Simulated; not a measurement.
# ThSi2 (I4_1/amd): Hubbard U from linear response, part 3 of 4

What U does linear response give for ThSi2 (I4_1/amd), and how much does it depend on the protocol?

DFT with U by linear response, scalar-relativistic, plane waves, PAW. Earlier steps stand in the parts before.

**4. LDA, one shot, started from U = 0, 2×2×2 q-mesh, all-electron orthogonalised atomic projectors**

input.yaml

```yaml
crystal:
  lattice:
    - [-2.0594587958, 2.0594587958, 7.1976734339]
    - [2.0594587958, -2.0594587958, 7.1976734339]
    - [2.0594587958, 2.0594587958, -7.1976734339]
  atoms:
    - { symbol: Th, position: [0.0, 0.0, 0.0] }
    - { symbol: Th, position: [0.75, 0.25, 0.5] }
    - { symbol: Si, position: [0.4168105374, 0.4168105374, 0.0] }
    - { symbol: Si, position: [0.1668105374, 0.6668105374, 0.5] }
    - { symbol: Si, position: [0.3331894626, 0.8331894626, 0.5] }
    - { symbol: Si, position: [0.5831894626, 0.5831894626, 0.0] }
basis:
  ecutwfc: 420
  ecutrho_ratio: 4
kpoints:
  mp_grid: { grid: [8, 8, 8] }
hamiltonian:
  xc: lda
  hubbard:
    sites: [{ species: Th, l: f, u_eff: linear-response }]
    lr: { qmesh: [2, 2, 2] }
scf:
  occupations: { method: gaussian, width: 0.05 }
output:
  forces: true
  stress: true
  eigenvalues: true
  populations: true
  hubbard: { sites: [{ species: Th, l: f }] }
  dos: { projected: true, de: 0.02 }
  write_density: true
  write_potential: true
  elf: true
  volumetric_format: npy
```

Started as:

```
$ dft run input.yaml --threads 8 --pin off --max-ram 12288MiB --backend cpu --events-out ev --progress --plain --runs-dir out
```

The log of the run:

```text
Warning: output.stress: scf.convergence.dr2_threshold = 1e-7 eV (the SCF's general default) is looser than the 6e-10 eV advised for a printed stress (1e-10 eV for each atom of the cell: 6). What an SCF threshold leaves in a stress goes as its square root, and in the free energy as the threshold itself, and one threshold admits the most on a small cell: of the crystals measured, under no hybrid functional and no lock of the moments, on runs that ended without the residual-converged pass, on stresses that held no estimate of that error, the worst erred by over 100 MPa in a component at 1e-7 eV an atom and by under 5 at 1e-10. Set scf.convergence.dr2_threshold to 6e-10 eV or tighter. The threshold is an SCF's pass mark: one that does not reach it within its budget of iterations ends unconverged, or closes short of it on a stop that the run arms, and scf.convergence.dr2_threshold's page says what that costs each kind of run
Warning: RAYON_NUM_THREADS=8 ignored (pool sized by the plan → 8); use --threads N
basis.fft_grid_basis auto: the FFT boxes are laid along the combinations [[1, -1, 0], [0, 1, 0], [1, 0, 1]] of the cell's own vectors, 5.825, 7.765 and 4.119 Å long. The dense box has 40×54×30 points. Along the cell's own vectors, as sized, it would have 54×54×54, 2.43 times as many. Of the 16 symmetry operations that the crystal satisfies within crystal.symmetry.tolerance (time reversal apart; of a slab, those that keep its plane) the dense box along the cell's own vectors carries 16, and the one as laid loses 14 of those. basis.fft_grid_basis: typed keeps the cell's own vectors: state it where this run's energies or levels are differenced outside the engine with another run's, or held beside a run that keeps those vectors. Those combinations have planes normal to reciprocal vector 3, as the cell's own vectors have. Each planar average written beside output.write_density, output.write_potential has a row for each plane of the box: 30. The volumetric files lie along those combinations, not along the cell's own vectors: a cube or XSF file states them, and fields.json those of NumPy files.
Th: projections on atomic orbitals take those of the free atom [Xe 4f14 5d10] 5f0 6s2 6p6 6d2 7s2, of charge +0.00 (hamiltonian.pseudopotentials.projection_atoms); the dataset's partial waves leave at most 9.8e-5 of an orbital's norm unspanned inside its sphere
Si: projections on atomic orbitals take those of the free atom [Ne] 3s2 3p2, of charge +0.00 (hamiltonian.pseudopotentials.projection_atoms); the dataset's partial waves leave at most 6.1e-8 of an orbital's norm unspanned inside its sphere
Engine: dft, aarch64-unknown-linux-gnu
Pseudopotentials: kind: paw
Pseudopotential: Th, paw, valence charge 12, recommended cutoff 420 eV (normal), Th.paw
Pseudopotential: Si, paw, valence charge 4, recommended cutoff 420 eV (normal), Si.paw
Functional definition: SPW92
  exchange = slater_x
  correlation = pw_c
davidson cushion auto → on  (block headroom 6 < Hubbard manifold empty extent 14; pin scf.eigensolver.cushion to override)
LR-U cycle 1: input U_eff = [0.000, 0.000] eV
Crystal: 6 atoms, lattice volume = 122.112 Å³
Basis set: ecut = 420 eV, 2365 PW (Γ), FFT grids on a1−a2, a2, a1+a3
Bands: 26, of which v1, the nominal top of the filled ones, is band 20 counted from 1 (19 counted from 0)
Symmetry: 16 space group operations
Space group: I41/amd (ITA 141), of the structure as read, at distance tolerance 5.0e-5 Å
k-points: 59 of 512
Non-local potential: Th, projectors of the file, l = 0: 3, l = 1: 2, l = 2: 2, l = 3: 3
Non-local potential: Si, projectors of the file, l = 0: 2, l = 1: 2, l = 2: 2
PAW form: soft (Blöchl's): semilocal exchange-correlation on the pseudo side does not see the compensation charge
PAW frozen core: Th, regenerated for the run's functional, and the local potential with it (the file was generated under x = pbe(κ = 0.804, μ = 0.2195149727645171), c = pbe(β = 0.06672455060314922))
PAW frozen core: Si, regenerated for the run's functional, and the local potential with it (the file was generated under x = pbe(κ = 0.804, μ = 0.2195149727645171), c = pbe(β = 0.06672455060314922))
PAW one-centre angular grid: Th, 590 points (default); XC on 64 Gauss nodes
PAW one-centre angular grid: Si, 110 points (default); XC on 64 Gauss nodes
Initial density: superposition of atomic densities (chi_scale 0.1, normalization cell, long waves of neutral atoms under a Hubbard term (reshape's long-wave potential 0.00 eV rms, cloud 3.17 Å wide))
Initial wavefunctions: pseudopotential atomic-orbital guess
Functional: x = slater, c = lda
iter 1 solved again at ethr=1.46e-3 eV; its pass at ethr=1.00e-1 eV (dr2=5.84e-1 eV) is discarded
SCF iter   1: F=—  HF=-28183.402767 eV  |F-HF|=—  |Δ(HF+E_count)|=         —  Δρ=2.02e-2  dr2=5.89e-1  ethr=1.46e-3  ⟨swp⟩=5.3  Hψ=11022  notcnv=0
preconditioner: auto → Kerker (q_TF=auto, 2.265 Å⁻¹)  [metal: Δε(μ)=0.007 eV  Ē_g=10.100 eV  σ=0.050 eV  W_gap=0.08  n_scr=24 (ndim 8)  ℏωp=20.2 eV  f_vac=0.000  D(μ)=4.03/eV (n_scr^D=32)]
SCF iter   2: F=—  HF=-28183.279623 eV  |F-HF|=—  |Δ(HF+E_count)|=   1.23e-1  Δρ=1.26e-2  dr2=2.35e-1  ethr=1.46e-3  ⟨swp⟩=2.1  Hψ=3430  notcnv=0  defer=2
SCF iter   3: F=—  HF=-28183.240162 eV  |F-HF|=—  |Δ(HF+E_count)|=   3.95e-2  Δρ=3.79e-3  dr2=4.34e-2  ethr=5.86e-4  ⟨swp⟩=6.1  Hψ=5494  notcnv=0  defer=20
SCF iter   4: F=—  HF=-28183.230507 eV  |F-HF|=—  |Δ(HF+E_count)|=   9.65e-3  Δρ=1.46e-3  dr2=5.52e-3  ethr=1.08e-4  ⟨swp⟩=5.1  Hψ=4635  notcnv=0  defer=1
iter 5 solved again at ethr=5.79e-8 eV; its pass at ethr=1.38e-5 eV (dr2=2.32e-5 eV) is discarded
SCF iter   5: F=—  HF=-28183.230016 eV  |F-HF|=—  |Δ(HF+E_count)|=   4.91e-4  Δρ=1.71e-4  dr2=2.96e-5  ethr=5.79e-8  ⟨swp⟩=5.7  Hψ=11218  notcnv=0  defer=1
SCF iter   6: F=—  HF=-28183.230012 eV  |F-HF|=—  |Δ(HF+E_count)|=   3.90e-6  Δρ=4.68e-5  dr2=4.89e-6  ethr=5.79e-8  ⟨swp⟩=4.8  Hψ=4222  notcnv=0
SCF iter   7: F=—  HF=-28183.230011 eV  |F-HF|=—  |Δ(HF+E_count)|=   9.83e-7  Δρ=2.02e-5  dr2=1.25e-6  ethr=1.22e-8  ⟨swp⟩=3.8  Hψ=3327  notcnv=0
SCF iter   8: F=—  HF=-28183.230011 eV  |F-HF|=—  |Δ(HF+E_count)|=   1.80e-7  Δρ=4.63e-6  dr2=6.72e-8  ethr=3.14e-9  ⟨swp⟩=4.9  Hψ=3894  notcnv=0
SCF iter   9: F=—  HF=-28183.230011 eV  |F-HF|=—  |Δ(HF+E_count)|=   1.58e-8  Δρ=1.33e-6  dr2=1.44e-9  ethr=1.68e-10  ⟨swp⟩=5.4  Hψ=5264  notcnv=0
SCF iter  10: F=—  HF=-28183.230011 eV  |F-HF|=—  |Δ(HF+E_count)|=  3.64e-12  Δρ=1.46e-7  dr2=1.70e-11  ethr=3.61e-12  ⟨swp⟩=5.1  Hψ=4791  notcnv=0
SCF iter  11: F=-28183.230011 eV  HF=-28183.230011 eV  |F-HF|=3.27e-11  |Δ(HF+E_count)|=  1.82e-11  Δρ=4.98e-8  dr2=2.32e-12  ethr=1.00e-12  ⟨swp⟩=2.4  Hψ=3112  notcnv=0
SCF 1 converged in 11 iterations: F = -28183.230011 eV  dr2 = 2.32e-12
LR-U reference ψ shed before the perturbed-orbit SCFs — 0.05 GiB of wavefunction and exchange-operator storage released
NSCF: frozen V_eff on 59 k-points
NSCF: frozen V_eff on 300 k-points
DFPT response loops at q = (0, -0.5, 0) (fractional): preconditioner auto → Kerker (q_TF=auto, 2.265 Å⁻¹) (partly filled bands, converged f_vac=0.000); β = 1.00, the filter's whole step (`scf.mixing.beta` (0.50) is not read by the response loops under this deck's `scf.mixing.preconditioner`; to damp them name `kerker` or `kerker_dos`, under which they read `scf.mixing.beta`, and type it under 1.00, their step now; both keys bind the ground state too); Broyden in place of MSR1
NSCF: frozen V_eff on 190 k-points
DFPT response loops at q = (0, 0, -0.5) (fractional): mixed as the last ones told, above
NSCF: frozen V_eff on 59 k-points
DFPT response loops at q = (0, 0, 0) (fractional): mixed as the last ones told, above
NSCF: frozen V_eff on 118 k-points
DFPT response loops at q = (-0.5, -0.5, -0.5) (fractional): mixed as the last ones told, above
LR-U cycle 1: largest |computed − input| of the U and V asked for = 2.2445 eV
LR-U result after 1 cycle(s), on the 2×2×2 q mesh at shift [0, 0, 0]:
  orbit [0, 1]: n₀ = 0.6682, χ₀ = -0.4011 eV⁻¹, χ = -0.2106 eV⁻¹, U = 2.244 eV (written back: yes)
  q = [0.0000, 0.0000, 0.0000], weight 0.1250: sites [0] shifted on 59 pairs of k-points with 26 bands, 4 passes, the loops' stops and last bands leave some 1.3e-4 eV⁻¹ in χ
  q = [0.0000, 0.0000, -0.5000], weight 0.2500: sites [0] shifted on 95 pairs of k-points with 26 bands, 4 passes, the loops' stops and last bands leave some 1.4e-4 eV⁻¹ in χ
  q = [0.0000, -0.5000, 0.0000], weight 0.5000: sites [0] shifted on 150 pairs of k-points with 26 bands, 4 passes, the loops' stops and last bands leave some 1.5e-4 eV⁻¹ in χ
  q = [-0.5000, -0.5000, -0.5000], weight 0.1250: sites [0] shifted on 59 pairs of k-points with 26 bands, 4 passes, the loops' stops and last bands leave some 1.4e-4 eV⁻¹ in χ
iter 1 solved again at ethr=2.78e-3 eV; its pass at ethr=3.10e-3 eV (dr2=1.11e0 eV) is discarded
SCF iter   1: F=—  HF=-28182.340580 eV  |F-HF|=—  |Δ(HF+E_count)|=         —  Δρ=2.43e-2  dr2=1.12e0  ethr=2.78e-3  ⟨swp⟩=1.0  Hψ=10516  notcnv=0
preconditioner: auto → Kerker (q_TF=auto, 2.265 Å⁻¹)  [metal: Δε(μ)=0.016 eV  Ē_g=10.519 eV  σ=0.050 eV  W_gap=0.18  n_scr=24 (ndim 8)  ℏωp=20.2 eV  f_vac=0.000  D(μ)=3.76/eV (n_scr^D=32)]
SCF iter   2: F=—  HF=-28182.098854 eV  |F-HF|=—  |Δ(HF+E_count)|=   2.42e-1  Δρ=1.42e-2  dr2=3.33e-1  ethr=2.78e-3  ⟨swp⟩=3.2  Hψ=2366  notcnv=0
SCF iter   3: F=—  HF=-28181.986326 eV  |F-HF|=—  |Δ(HF+E_count)|=   1.13e-1  Δρ=2.00e-3  dr2=4.07e-3  ethr=8.33e-4  ⟨swp⟩=4.9  Hψ=3601  notcnv=0  defer=2
SCF iter   4: F=—  HF=-28181.985858 eV  |F-HF|=—  |Δ(HF+E_count)|=   4.69e-4  Δρ=2.85e-4  dr2=8.73e-5  ethr=1.02e-5  ⟨swp⟩=2.1  Hψ=2342  notcnv=0  defer=2
SCF iter   5: F=—  HF=-28181.985828 eV  |F-HF|=—  |Δ(HF+E_count)|=   2.99e-5  Δρ=3.33e-5  dr2=1.93e-6  ethr=2.18e-7  ⟨swp⟩=2.1  Hψ=2725  notcnv=0  defer=2
SCF iter   6: F=-28181.985828 eV  HF=-28181.985828 eV  |F-HF|=2.16e-8  |Δ(HF+E_count)|=   3.45e-7  Δρ=6.63e-6  dr2=7.14e-8  ethr=2.50e-10  ⟨swp⟩=15.0  Hψ=13878  notcnv=0
SCF 2 converged in 6 iterations: F = -28181.985828 eV  dr2 = 7.14e-8
SCF converged after 6 iterations
Free energy (F): -28181.985828 eV
Harris-Foulkes:  -28181.985828 eV  (|F-HF|=2.16e-8)
Internal energy: -28181.979507 eV  (E = F + TS)
E sigma→0 (E₀):  -28181.982668 eV
Entropy (-TS):   -0.006321 eV (-1.053 meV/atom)
Fermi energy:    13.277472 eV
--- Per-component energies (eV) ---
  E_band       = 43.524217
  E_kinetic    = 619.443200
  E_local      = -715.749161  (includes V_loc(G=0)·N_el)
  E_nonlocal   = 425.480303
  E_hartree    = 186.964815
  E_xc         = -998.243850
  E_vxc        = -554.577023  (∫ρ·V_xc dr)
  E_hubbard    = 1.070872  (on-site DFT+U / exact-exchange correction)
  E_vhub       = 1.028557  (the Hubbard potential's part of the band-sum identity)
  E_paw        = -25321.887378  (= ΣΔE_a)
  E_vpaw       = -106.030516  (= ΣTr[D̂ρ^β])
  E_aug_tail   = 0.000022  (compensation charges beyond the density's cutoff)
  E_ewald      = -2379.877410
  E_core_change = 0.819081  (= ΣΔE_core)
  E_smearing   = -0.006321  (= −TS)
  E_closure    = 0.000000  (closes the sum)
  Σ components = -28181.985828   (vs F -28181.985828, Δ=0.00e0)
--- Forces (eV/Å), atoms counted from 1 ---
  atom   1  Th    -0.00000000    -0.00000000     0.00000000
  atom   2  Th     0.00000000     0.00000000     0.00000000
  atom   3  Si     0.00000000    -0.00000000    -0.04894179
  atom   4  Si     0.00000000     0.00000000    -0.04894179
  atom   5  Si     0.00000000    -0.00000000     0.04894179
  atom   6  Si     0.00000000    -0.00000000     0.04894179
  max |Σ_I F_I| component: 1.39e-17 eV/Å
--- Stress (GPa, compression-positive) ---
       -2.360572       0.000000       0.000000
        0.000000      -2.360572      -0.000000
        0.000000      -0.000000      -2.192487
  P = ⅓ Tr σ = -2.3045 GPa (-23.045 kbar)
--- Band table (eV; the first three rows and the last of 59) ---
  k-point 0: bands = ["-26.8621", "-26.8377", "-5.1938", "-4.5601", "-4.5601", "-4.5446", "-4.5446", "-4.4844", "1.3600", "4.2202", "4.5086", "9.5991", "9.5991", "9.6171", "10.0727", "10.6637", "10.6637", "11.5514", "11.9865", "12.2702", "13.2313", "14.0127", "14.0127", "14.1639", "14.1639", "14.4195"]
  k-point 1: bands = ["-26.8571", "-26.8344", "-5.1370", "-4.6618", "-4.6472", "-4.6364", "-4.6078", "-4.4668", "1.7695", "4.1768", "4.8069", "8.5312", "8.7093", "9.5535", "9.9297", "10.8835", "11.3709", "11.8842", "12.1399", "12.1428", "12.7109", "13.5787", "13.7741", "14.5018", "14.5152", "14.8966"]
  k-point 2: bands = ["-26.8447", "-26.8273", "-5.0058", "-4.8641", "-4.8102", "-4.7857", "-4.7431", "-4.4764", "2.6146", "4.2282", "4.8071", "7.8475", "7.9661", "8.5848", "9.5724", "10.9760", "11.1135", "11.6528", "12.3019", "12.4142", "13.0241", "13.5736", "15.0755", "15.1236", "15.3746", "15.3995"]
  k-point 58: bands = ["-26.8500", "-26.8500", "-4.8651", "-4.8651", "-4.6170", "-4.6170", "-4.4858", "-4.4858", "2.2930", "2.2930", "7.0433", "7.0433", "9.5560", "9.5560", "10.3644", "10.3644", "10.6421", "10.6421", "13.3498", "13.3498", "13.8468", "13.8468", "14.7052", "14.7052", "14.7855", "14.7855"]
Occupation matrices written to <dir>
--- Löwdin populations: 6 sites ---
  site symbol       q [e]
     0     Th     11.8942
     1     Th     11.8942
     2     Si      3.9711
     3     Si      3.9711
     4     Si      3.9711
     5     Si      3.9711
  spilling = 0.008187 (of n_electrons = 40.000000)
--- Occupation matrices: 2 shells (run DFT+U table (all-electron-ortho-atomic); ε = 1.14e-3) ---
  Th0 f_5F: site group D2d (-42m)
  Th0 f_5F -      Tr n = 0.2480  λ = 0.025 0.025 0.028 0.035 0.041 0.041 0.053  [2× xz2 0.38 E(1.00) | z(x2-y2) 1.00 A1(1.00) | z3 1.00 B2(1.00) | 2× x(x2-3y2) 0.38 E(1.00) | xyz 1.00 A2(1.00)]
  Th1 f_5F: site group D2d (-42m)
  Th1 f_5F -      Tr n = 0.2480  λ = 0.025 0.025 0.028 0.035 0.041 0.041 0.053  [2× xz2 0.38 E(1.00) | z(x2-y2) 1.00 A1(1.00) | z3 1.00 B2(1.00) | 2× x(x2-3y2) 0.38 E(1.00) | xyz 1.00 A2(1.00)]
  Tr n, λ and their labels are of the run-group-symmetrised matrices; stabiliser: 32 of 32 elements of G0×{1,Θ} (closed), max defect 1.6e-16 at τ = 2.4e-4
```

It took 45 s on 8 threads of Arm Neoverse V1, shared host; peak memory 1.5 GiB.

This gives: volume 20.352 Å³/atom, pressure -2.30 GPa, a metal on this mesh.

U = χ0⁻¹ − χ⁻¹ is taken from the full response matrices; their on-site elements and the result:

```csv
shell on atoms,occupation in the state that responds,χ0 (1/eV),χ (1/eV),U (eV)
"Th 1, 2",0.67,-0.401,-0.211,2.24
```

States per cell in windows of 1 eV (zero at the Fermi level), total and by projection:

| from | to | total | Si 3p | Th 6d | Th 5f | Si 3s |
| --- | --- | --- | --- | --- | --- | --- |
| -7 | -6 | 1.30 | 0.63 | 0.15 | 0.03 | 0.40 |
| -6 | -5 | 0.70 | 0.37 | 0.10 | 0.01 | 0.15 |
| -5 | -4 | 3.47 | 2.39 | 0.57 | 0.06 | 0.14 |
| -4 | -3 | 2.56 | 1.66 | 0.54 | 0.05 | 0.07 |
| -3 | -2 | 4.89 | 2.46 | 1.96 | 0.12 | 0.09 |
| -2 | -1 | 1.57 | 0.50 | 0.77 | 0.12 | 0.12 |
| -1 | 0 | 3.28 | 1.01 | 1.08 | 0.52 | 0.44 |

Below -7 eV the file holds 4.1 more states, down to its end at -10 eV.

(Continued in part 4 of 4.)
